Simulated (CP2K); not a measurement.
**GeClF (SMILES [F][Ge][Cl]) at PBE/TZV2P-MOLOPT-PBE-GTH (core potential)**

Aim: the vertical ionisation energy of GeClF at PBE/TZV2P-MOLOPT-PBE-GTH (core potential), from 2 runs. 

The results are computed with CP2K 2026.2.

## Step 1: The system as given

GeClF: 3 atoms, total charge 0, spin state singlet. SMILES: `[F][Ge][Cl]`. The coordinates come from a PBE0-D4/def2-TZVP relaxation.

Bond lengths: F1–Ge2 1.748 Å, Ge2–Cl3 2.180 Å. Angles: F1–Ge2–Cl3 98.3°.

## Step 2: The energy at PBE/TZV2P-MOLOPT-PBE-GTH (core potential)

molecule.xyz

```xyz
3

F      0.110400     1.418700     0.206200
Ge    -0.762800     0.035600    -0.410300
Cl     0.641600    -1.519100     0.191000
```

molecule.inp

```
&GLOBAL
    PROJECT molecule
    RUN_TYPE ENERGY
    PRINT_LEVEL MEDIUM
&END GLOBAL
&FORCE_EVAL
    METHOD QS
    &DFT
        BASIS_SET_FILE_NAME BASIS_MOLOPT_UZH
        POTENTIAL_FILE_NAME POTENTIAL_UZH
        &QS
            METHOD GPW
            EPS_DEFAULT 1.0E-10
        &END QS
        &MGRID
            CUTOFF 400
            REL_CUTOFF 50
            NGRIDS 4
        &END MGRID
        &POISSON
            PERIODIC NONE
            POISSON_SOLVER MULTIPOLE
        &END POISSON
        &SCF
            SCF_GUESS ATOMIC
            EPS_SCF 1.0E-06
            MAX_SCF 40
            &OT
                MINIMIZER CG
                PRECONDITIONER FULL_ALL
            &END OT
            &OUTER_SCF
                EPS_SCF 1.0E-06
                MAX_SCF 8
            &END OUTER_SCF
        &END SCF
        &XC
            &XC_FUNCTIONAL PBE
            &END XC_FUNCTIONAL
        &END XC
        &PRINT
            &MOMENTS
                PERIODIC F
                REFERENCE COM
                MAX_MOMENT 1
            &END MOMENTS
            &MO_CUBES
                NLUMO 3
                NHOMO -1
                WRITE_CUBE F
            &END MO_CUBES
            &HIRSHFELD OFF
            &END HIRSHFELD
        &END PRINT
    &END DFT
    &SUBSYS
        &CELL
            ABC 8.4 9.9 7.6
            PERIODIC NONE
        &END CELL
        &TOPOLOGY
            COORD_FILE_NAME molecule.xyz
            COORD_FILE_FORMAT XYZ
            &CENTER_COORDINATES
            &END CENTER_COORDINATES
        &END TOPOLOGY
        &KIND F
            BASIS_SET TZV2P-MOLOPT-PBE-GTH-q7
            POTENTIAL GTH-PBE-q7
        &END KIND
        &KIND Ge
            BASIS_SET TZV2P-MOLOPT-PBE-GTH-q4
            POTENTIAL GTH-PBE-q4
        &END KIND
        &KIND Cl
            BASIS_SET TZV2P-MOLOPT-PBE-GTH-q7
            POTENTIAL GTH-PBE-q7
        &END KIND
    &END SUBSYS
&END FORCE_EVAL
```

Launch:

```console
$ OMP_NUM_THREADS=1 cp2k.psmp -i molecule.inp > molecule.out 2>&1
```

What it wrote:

```text
CP2K| version string:                                       CP2K version 2026.2
[...]
 GLOBAL| Method name                                                        CP2K
[...]
 GLOBAL| Run type                                                         ENERGY
[...]
 DFT| Spin restricted Kohn-Sham (RKS) calculation                            RKS
 DFT| Multiplicity                                                             1
[...]
 DFT| Charge                                                                   0
[...]
 FUNCTIONAL| PBE:
 QS| Method:                                                                 GPW
[...]
 QS| Density cutoff [a.u.]:                                                200.0
[...]
 QS| Relative density cutoff [a.u.]:                                        25.0
[...]
                             - Atoms:                                          3
[...]
                             - Spherical basis functions:                     87
[...]
 Number of electrons:                                                         18
[...]
     1 OT CG       0.15E+00    0.6     0.21975163       -41.2950732240 -4.13E+01
[...]
    32 OT CG       0.92E-01    0.6     0.00000068       -43.1932930723 -3.88E-11
  *** SCF run converged in    32 steps ***
[...]
  Overlap energy of the core charge distribution:               0.00000012283864
  Self energy of the core charge distribution:               -106.40646500939982
  Core Hamiltonian energy:                                     27.69909413538097
  Hartree energy:                                              44.19042542170884
  Exchange-correlation energy:                                 -8.67634774287477
  Total energy:                                               -43.19329307234614
[...]
                     Mulliken Population Analysis
 #  Atom  Element  Kind  Atomic population                           Net charge
       1     F        1          7.488898                             -0.488898
       2     Ge       2          3.206403                              0.793597
       3     Cl       3          7.304700                             -0.304700
 # Total charge                             18.000000                  0.000000
[...]
  Dipole moment [Debye]
    X= -0.1945541E+01 Y= -0.2335055E+00 Z= -0.1092460E+01  Total=      2.2434620
[...]
 WARNING : did not converge in ot_eigensolver
 number of iterations          299  exceeded maximum
 current gradient / target gradient   6.5806091079701330E-005  /    1.0000000000000001E-005
[...]
 HOMO - LUMO gap [eV] :    3.773909
 ENERGY| Total FORCE_EVAL ( QS ) energy [hartree]            -43.193293072346144
[...]
```

It took 35 s on 1 thread of Arm Neoverse V2, shared host; peak memory 0.56 GiB.

## Step 3: The doublet cation at the same level

mol.inp

```
&GLOBAL
   PROJECT mol
   RUN_TYPE ENERGY
   PRINT_LEVEL MEDIUM
&END GLOBAL
&FORCE_EVAL
   METHOD QUICKSTEP
   &DFT
      BASIS_SET_FILE_NAME BASIS_MOLOPT_UZH
      POTENTIAL_FILE_NAME POTENTIAL_UZH
      CHARGE 1
      MULTIPLICITY 2
      SPIN_POLARIZED T
      # Quickstep
      &QS
         METHOD GPW
         EPS_DEFAULT 1.0E-10
      &END QS
      &MGRID
         CUTOFF 400
         REL_CUTOFF 50
         NGRIDS 4
      &END MGRID
      &POISSON
         PERIODIC NONE
         POISSON_SOLVER MULTIPOLE
      &END POISSON
      # SCF settings
      &SCF
         SCF_GUESS ATOMIC
         EPS_SCF 1.0E-06
         MAX_SCF 30
         &OT
            MINIMIZER DIIS
            PRECONDITIONER FULL_SINGLE_INVERSE
         &END OT
         &OUTER_SCF
            EPS_SCF 1.0E-06
            MAX_SCF 5
         &END OUTER_SCF
      &END SCF
      # functional
      &XC
         &XC_FUNCTIONAL PBE
         &END XC_FUNCTIONAL
      &END XC
      &PRINT
         &MOMENTS
            PERIODIC F
            REFERENCE COM
            MAX_MOMENT 1
         &END MOMENTS
         &MO_CUBES
            NLUMO 5
            NHOMO -1
            WRITE_CUBE F
         &END MO_CUBES
         &HIRSHFELD OFF
         &END HIRSHFELD
      &END PRINT
   &END DFT
   &SUBSYS
      # box in angstrom
      &CELL
         ABC 8.4 9.9 7.6
         PERIODIC NONE
      &END CELL
      &COORD
         SCALED T
         F    0.52035714   0.64837374   0.54055921
         Ge   0.41640476   0.50866667   0.45944079
         Cl   0.58359524   0.35162626   0.53855921
      &END COORD
      &KIND F
         BASIS_SET TZV2P-MOLOPT-PBE-GTH-q7
         POTENTIAL GTH-PBE-q7
      &END KIND
      &KIND Ge
         BASIS_SET TZV2P-MOLOPT-PBE-GTH-q4
         POTENTIAL GTH-PBE-q4
      &END KIND
      &KIND Cl
         BASIS_SET TZV2P-MOLOPT-PBE-GTH-q7
         POTENTIAL GTH-PBE-q7
      &END KIND
   &END SUBSYS
&END FORCE_EVAL
```

Launch:

```console
$ OMP_NUM_THREADS=1 cp2k.psmp mol.inp > mol.out
```

What it wrote:

```text
CP2K| version string:                                       CP2K version 2026.2
[...]
 GLOBAL| Method name                                                        CP2K
[...]
 GLOBAL| Run type                                                         ENERGY
[...]
 DFT| Spin unrestricted (spin-polarized) Kohn-Sham calculation               UKS
 DFT| Multiplicity                                                             2
[...]
 DFT| Charge                                                                   1
[...]
 FUNCTIONAL| PBE:
 QS| Method:                                                                 GPW
[...]
 QS| Density cutoff [a.u.]:                                                200.0
[...]
 QS| Relative density cutoff [a.u.]:                                        25.0
[...]
                             - Atoms:                                          3
[...]
                             - Spherical basis functions:                     87
[...]
 Number of electrons:                                                          9
[...]
     1 OT DIIS     0.80E-01    1.0     0.09795661       -40.8862963195 -4.09E+01
[...]
     6 OT DIIS     0.80E-01    1.1     0.00000072       -42.8015729455 -5.41E-10
  *** SCF run converged in     6 steps ***
[...]
  Overlap energy of the core charge distribution:               0.00000012283866
  Self energy of the core charge distribution:               -106.40646500939982
  Core Hamiltonian energy:                                     27.29785430491897
  Hartree energy:                                              44.66224837270840
  Exchange-correlation energy:                                 -8.35521073655864
  Total energy:                                               -42.80157294549244
[...]
                     Mulliken Population Analysis
 #  Atom  Element  Kind  Atomic population (alpha,beta) Net charge  Spin moment
       1     F        1         3.757967     3.603410    -0.361377     0.154557
       2     Ge       2         1.566686     1.150389     1.282925     0.416297
       3     Cl       3         3.675347     3.246201     0.078452     0.429146
 # Total charge and spin        9.000000     8.000000     1.000000     1.000000
[...]
  Dipole moment [Debye]
    X= -0.2015480E+01 Y= -0.1022279E+01 Z= -0.1213629E+01  Total=      2.5651724
[...]
 HOMO - LUMO gap [eV] :    0.728272
 ENERGY| Total FORCE_EVAL ( QS ) energy [hartree]            -42.801572945492438
[...]
```

Run time: 71 s. Hardware: 1 thread of Arm Neoverse V2, shared host; peak memory 0.7 GiB.

## Step 4: Summary of results

At PBE/TZV2P-MOLOPT-PBE-GTH (core potential):

| quantity | value |
| --- | --- |
| singlet GeClF: total energy | -43.19329 Eh |
| singlet GeClF: dipole moment | 2.24 D |
| singlet GeClF: HOMO energy | -7.30 eV |
| singlet GeClF: LUMO energy | -3.52 eV |
| singlet GeClF: HOMO–LUMO gap | 3.77 eV |
| doublet cation: total energy | -42.80157 Eh |
| doublet cation: HOMO energy (highest over α and β) | -14.72 eV |
| doublet cation: LUMO energy (lowest over α and β) | -13.99 eV |
| doublet cation: ⟨S²⟩ | 0.755 |
| vertical ionisation energy (to the doublet cation) | 10.659 eV |

What this shows: The vertical ionisation energy comes to 10.66 eV (246 kcal/mol). The negative HOMO energy of the first species, 7.30 eV, lies 3.36 eV below that difference.
